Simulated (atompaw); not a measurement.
**Pseudopotential generation for europium: PAW (atompaw), PBEsol**

Aim: build the potential from the settings below, then test how well it stands in for the atom: scattering, ghost states and the plane-wave cutoff that it needs.

Program: atompaw 4.2.0.5. Reference atom: PBEsol, scalar-relativistic, spherical and spin-unpolarised. All values are calculated.

## (1) Settings

The settings as typed:

- element: europium (Eu, Z = 63)
- type: PAW
- frozen core: [Kr] 4d10 5s2
- valence charge: 15
- reference configuration: 4f6 5p6 5d0 6s0 6p0 (charge +3)
- partial waves: 6s (bound, empty): rc 2.95 bohr; 6s channel at -1.25 Ry: rc 3.00 bohr; 5p (bound): rc 2.35 bohr; 6p (bound, empty): rc 2.30 bohr; 5d (bound, empty): rc 3.00 bohr; 5d channel at -1.35 Ry: rc 3.00 bohr; 4f (bound): rc 1.30 bohr; 4f channel at -1.35 Ry: rc 1.30 bohr
- local potential: bessel scheme, radius 2.20 bohr
- core correction: smooth core density matched at 2.80 bohr
- augmentation charge: sinc compensation charge, radius 2.35 bohr; PAW radius 3.00 bohr; waves and projectors: custom rrkj gramschmidtortho

The outer shells as boxes (Hund's rule for the drawing; the calculation is spin-unpolarised):

```
[Kr] core
4d [↑↓][↑↓][↑↓][↑↓][↑↓]
5s [↑↓]
4f [↑ ][↑ ][↑ ][↑ ][↑ ][↑ ][  ]
5p [↑↓][↑↓][↑↓]
5d [  ][  ][  ][  ][  ]
6s [  ]
6p [  ][  ][  ]
```

An earlier all-electron run gives the scale for the radii.

All-electron outer shells of the reference configuration (PBEsol, scalar-relativistic, ld1.x):

```
shell  level (eV)  outermost node (bohr)  outermost maximum (bohr)
   4d     -166.29                   0.27                      0.57
   5s      -72.93                   0.67                      1.21
   5p      -50.96                   0.72                      1.38
   4f      -33.15                      –                      0.59
   5d      -24.53                   0.81                      1.81
   6s      -22.05                   1.59                      2.91
   6p      -16.82                   1.84                      3.43
```

## (2) Generating the potential

File Eu.input:

```
Eu 63
GGA-PBESOL scalarrelativistic loggrid 2001 logderivrange -6 5 276
6 6 5 4 0 0
6 0 0
6 1 0
5 2 0
4 3 6
0 0 0
c
c
c
c
c
v
c
c
c
v
v
c
c
v
v
3
3.00 2.35 2.20 2.80
y
-1.25
n
n
y
-1.35
n
y
-1.35
n
custom rrkj gramschmidtortho sinc
bessel
2.95
3.00
2.35
2.30
3.00
3.00
1.30
1.30
PWSCFOUT
UPFDX 0.0125d0 UPFXMIN -7.d0 UPFZMESH 63.d0
END
```

Started as:

```console
$ atompaw < Eu.input > Eu.log
```

The output, the file Eu (summary file):

```text
 Completed calculations for Eu (AE)

 Exchange-correlation type: GGA, Perdew-Burke-Ernzerhof modified (PBEsol)

 Radial integration grid is logarithmic 
 r0 =   1.0731559E-04 h =   6.7608823E-03   n =      2001 rmax =   8.0000000E+01

 Scalar relativistic calculation

 AEatom converged in  39 iterations
   nz     =  63.00
   delta  =       9.523683269599E-17

 All Electron Orbital energies:         
  n  l      occupancy      energy
  1  0      2.0000000E+00 -3.5560253E+03
  2  0      2.0000000E+00 -5.8592051E+02
  3  0      2.0000000E+00 -1.3078546E+02
  4  0      2.0000000E+00 -2.7822731E+01
  5  0      2.0000000E+00 -5.3605520E+00
  6  0      0.0000000E+00 -1.6208218E+00
  2  1      6.0000000E+00 -5.2232931E+02
  3  1      6.0000000E+00 -1.1099958E+02
  4  1      6.0000000E+00 -2.1303774E+01
  5  1      6.0000000E+00 -3.7458723E+00
  6  1      0.0000000E+00 -1.2360617E+00
  3  2      1.0000000E+01 -8.4538021E+01
  4  2      1.0000000E+01 -1.2222102E+01
  5  2      0.0000000E+00 -1.8032421E+00
  4  3      6.0000000E+00 -2.4362879E+00

 Total energy
   Total                    :   -21677.54864897612060

 ---
 Completed calculations for Eu (SC)

 Exchange-correlation type: GGA, Perdew-Burke-Ernzerhof modified (PBEsol)

 Radial integration grid is logarithmic 
 r0 =   1.0731559E-04 h =   6.7608823E-03   n =      2001 rmax =   8.0000000E+01

 Scalar relativistic calculation

 SCatom converged in   4 iterations
   nz     =  63.00
   delta  =       3.308276611764E-15

 Valence Electron Orbital energies:         
  n  l      occupancy      energy
   6  0      0.0000000E+00 -1.6208218E+00
   5  1      6.0000000E+00 -3.7458723E+00
   6  1      0.0000000E+00 -1.2360617E+00
   5  2      0.0000000E+00 -1.8032421E+00
   4  3      6.0000000E+00 -2.4362879E+00

 Total energy
   Total                    :   -21677.54864897264997
   Valence                  :     -588.69688644955340

 PAW parameters: 
       lmax =            3
         rc =    3.0130849334651644     
        irc =         1516
   rc_shape =    2.3621279143784335     
    rc_vloc =    2.2076991634622529     
    rc_core =    2.8161005225189091     
   Vloc: truncated form - Vps(r)=A.sin(qr)/r for r<rc
   Projector type: RRKJ pseudization + Gram-Schmidt ortho.
   Sinc^2 compensation charge shape zeroed at   2.3621E+00

 Number of basis functions     8
 No.   n  nodes  l      Energy         Cp coeff         Occ
  1    6    5    0   -0.1620822E+01  0.1000000E+01  0.0000000E+00
  2  999    6    0   -0.1250000E+01  0.4086356E-02  0.0000000E+00
  3    5    3    1   -0.3745872E+01  0.1000000E+01  0.6000000E+01
  4    6    4    1   -0.1236062E+01  0.7502453E+00  0.0000000E+00
  5    5    2    2   -0.1803242E+01  0.1000000E+01  0.0000000E+00
  6  999    3    2   -0.1350000E+01  0.7869683E-01  0.0000000E+00
  7    4    0    3   -0.2436288E+01  0.1000000E+01  0.6000000E+01
  8  999    1    3   -0.1350000E+01  0.8648704E-01  0.0000000E+00

 Eigenvalues of overlap operator (in the basis of projectors):
    1        3.19543259E-03
    2        1.12399373E-01
    3        3.12673677E-01
    4        1.55217317E+00
    5        2.54874727E+00
    6        2.88112395E+00
    7        6.92087276E+00
    8        4.45905740E+01

 Orbital leakage outside PAW augmentation regions
   orb  is_core?  %out_of_sphere
   1 0    T           0.00
   2 0    T          -0.00
   3 0    T           0.00
   4 0    T           0.00
   5 0    T           0.25
   6 0    F          54.19
   2 1    T           0.00
   3 1    T           0.00
   4 1    T           0.00
   5 1    F           1.29
   6 1    F          74.47
   3 2    T           0.00
   4 2    T           0.00
   5 2    F          14.60
   4 3    F           0.26

 Summary of PAW energies
   Total valence energy     :   -588.69847455798845
   Smooth energy            :     74.35589528619700
   One center               :   -663.05436984418543
   Smooth kinetic           :     59.76424488329729
   Vloc energy              :     12.00395367280983
   Smooth exch-corr         :    -10.08755202042696
   One-center xc            :   -464.40158929626324
```

Run time: 27 s. Hardware: 1 thread of Intel Xeon Platinum 8488C, shared host.

All-electron and pseudo partial waves u(r) = r·R(r), from the program's wave files:

```csv
r (bohr),6s AE,6s PS
0.115,-0.0263,0.0098
0.231,-0.1118,0.0204
0.346,0.1458,0.0323
0.462,0.2294,0.0462
0.577,0.1149,0.0626
0.692,-0.0693,0.0819
0.808,-0.2328,0.1047
0.923,-0.3344,0.1307
1.038,-0.3702,0.1602
1.154,-0.3495,0.1932
1.269,-0.2865,0.2292
1.385,-0.1946,0.2681
1.500,-0.0878,0.3088
1.615,0.0250,0.3509
1.731,0.1377,0.3942
1.846,0.2429,0.4369
1.962,0.3392,0.4790
2.077,0.4229,0.5188
2.192,0.4940,0.5558
2.308,0.5527,0.5895
2.423,0.5986,0.6183
2.538,0.6330,0.6421
2.654,0.6570,0.6602
2.769,0.6712,0.6720
2.885,0.6772,0.6772
3.000,0.6758,0.6758
```

## (3) Does it scatter like the atom?

Taken from the files of the generation run. The phase is arctan(r·u′/u) with u = r·R, unwrapped, with energies in Ry. A pole is an energy at which the radial function vanishes at the test radius. The pseudo phase is shifted by a multiple of π to meet the all-electron one at the reference energy. Levels narrower than the energy grid can be missing from the poles. The last column is the largest difference on the grid between −1 and +1 Ry.

| channel | radius (bohr) | reference (Ry) | poles AE | poles PS | window around the reference with phases within 0.05 rad (Ry) | largest difference near zero (rad) |
| --- | --- | --- | --- | --- | --- | --- |
| s | 3.01 | -1.62 | -5.32, 0.45 | 0.44 | -5.2 to 2.4 | 0.004 |
| p | 3.01 | -1.24 | -3.64, 1.70 | -3.64, 1.59 | below 3.0 | 0.006 |
| d | 3.01 | -1.80 | -1.32, 3.88 | -1.32, 3.81 | the whole range | 0.015 |
| f | 3.01 | -2.44 | -2.41, 1.38 | -2.41, 1.42 | below 2.9 | 0.006 |

Phases (rad) along the scan:

| E (Ry) | d AE | d PS | s AE | s PS |
| --- | --- | --- | --- | --- |
| -6.00 | 1.410 | 1.410 | 1.381 | -1.737 |
| -5.52 | 1.400 | 1.400 | 1.295 | -1.749 |
| -5.04 | 1.387 | 1.387 | -1.734 | -1.764 |
| -4.56 | 1.371 | 1.371 | -1.773 | -1.783 |
| -4.08 | 1.349 | 1.349 | -1.804 | -1.810 |
| -3.60 | 1.317 | 1.317 | -1.844 | -1.847 |
| -3.12 | 1.265 | 1.265 | -1.905 | -1.906 |
| -2.64 | 1.148 | 1.148 | -2.014 | -2.015 |
| -2.16 | 0.588 | 0.587 | -2.280 | -2.280 |
| -1.68 | -1.314 | -1.314 | -3.178 | -3.178 |
| -1.20 | -1.612 | -1.612 | -4.188 | -4.188 |
| -0.72 | -1.730 | -1.730 | -4.494 | -4.494 |
| -0.24 | -1.840 | -1.840 | -4.618 | -4.618 |
| 0.24 | -2.019 | -2.020 | -4.689 | -4.690 |
| 0.72 | -2.517 | -2.523 | -4.739 | -4.742 |
| 1.20 | -3.773 | -3.788 | -4.782 | -4.788 |
| 1.68 | -4.331 | -4.338 | -4.826 | -4.840 |
| 2.16 | -4.512 | -4.516 | -4.879 | -4.912 |
| 2.64 | -4.599 | -4.603 | -4.957 | -5.053 |
| 3.12 | -4.653 | -4.657 | -5.105 | -5.574 |
| 3.60 | -4.693 | -4.697 | -5.524 | -7.197 |
| 4.08 | -4.725 | -4.731 | -6.769 | -7.617 |
| 4.56 | -4.755 | -4.762 | -7.415 | -7.743 |

## (4) Plane-wave convergence, by spherical Bessel functions

A separate test, outside the generator: the pseudo-atom's Hamiltonian at the reference potential is diagonalised in spherical Bessel functions j_l(qr) that vanish at 20 bohr, with q² up to the cutoff.

All-electron valence levels (Ry): 6s -1.6208, 5p -3.7459, 6p -1.2361, 5d -1.8032, 4f -2.4363. The lowest levels of each channel (Ry) by cutoff; the last column sums, over occupied levels, occupation times the distance from the level at 400 Ry. A positive value at high cutoff is not a bound level.

```csv
cutoff (Ry),s #1,s #2,p #1,p #2,d #1,f #1,Σ f·Δε (mRy)
8,-29.5924,-1.6206,-3.6945,-1.1691,-1.7920,-0.6986,10734.9
15,-30.8849,-1.6208,-3.7454,-1.2160,-1.8030,-0.7438,10158.3
21,-31.0694,-1.6208,-3.7456,-1.2328,-1.8032,-0.7948,9850.9
35,-31.2384,-1.6208,-3.7459,-1.2359,-1.8033,-1.5293,5442.1
45,-31.2979,-1.6208,-3.7459,-1.2360,-1.8033,-2.0850,2108.0
60,-31.3284,-1.6208,-3.7459,-1.2360,-1.8033,-2.3740,374.1
80,-31.3447,-1.6208,-3.7459,-1.2360,-1.8033,-2.4340,13.6
100,-31.3546,-1.6208,-3.7459,-1.2360,-1.8033,-2.4348,8.9
110,-31.3579,-1.6208,-3.7459,-1.2360,-1.8033,-2.4354,5.3
140,-31.3664,-1.6208,-3.7459,-1.2360,-1.8033,-2.4361,1.1
160,-31.3690,-1.6208,-3.7459,-1.2360,-1.8033,-2.4362,0.9
200,-31.3734,-1.6208,-3.7459,-1.2360,-1.8033,-2.4363,0.2
400,-31.3809,-1.6208,-3.7459,-1.2360,-1.8033,-2.4363,0.0
```

The sum stays within 10 mRy from 100 Ry and within 1 mRy from 160 Ry. The sum leaves out empty levels, which can need more. Ghost test: ghost state, bound below the all-electron valence or empty levels of the same l: s at -427.0 eV.

## (5) Summary of results

| quantity | value |
| --- | --- |
| cutoffs for 10 and 1 mRy, occupied levels | 100 Ry and 160 Ry |
| bound ghosts | s at -426.96 eV |
| largest phase difference near zero energy, channels read | 0.015 rad |
| lowest eigenvalue of the overlap (Bessel basis) | 0.030 (s) |
| share of valence orbitals outside the PAW sphere | 6s 54 %, 5p 1 %, 6p 74 %, 5d 15 %, 4f 0 % |
| UPF file | written |

It has a bound ghost (s), a state that the atom doesn't have, and that rules the file out. It counts as hard, with 100 Ry needed at the looser tolerance. The slowest occupied level is 4f: taken alone it needs 110 Ry to come within 1 mRy, against 15 Ry for 5p. Near zero energy the phases of the channels with partial waves agree within 0.015 rad.
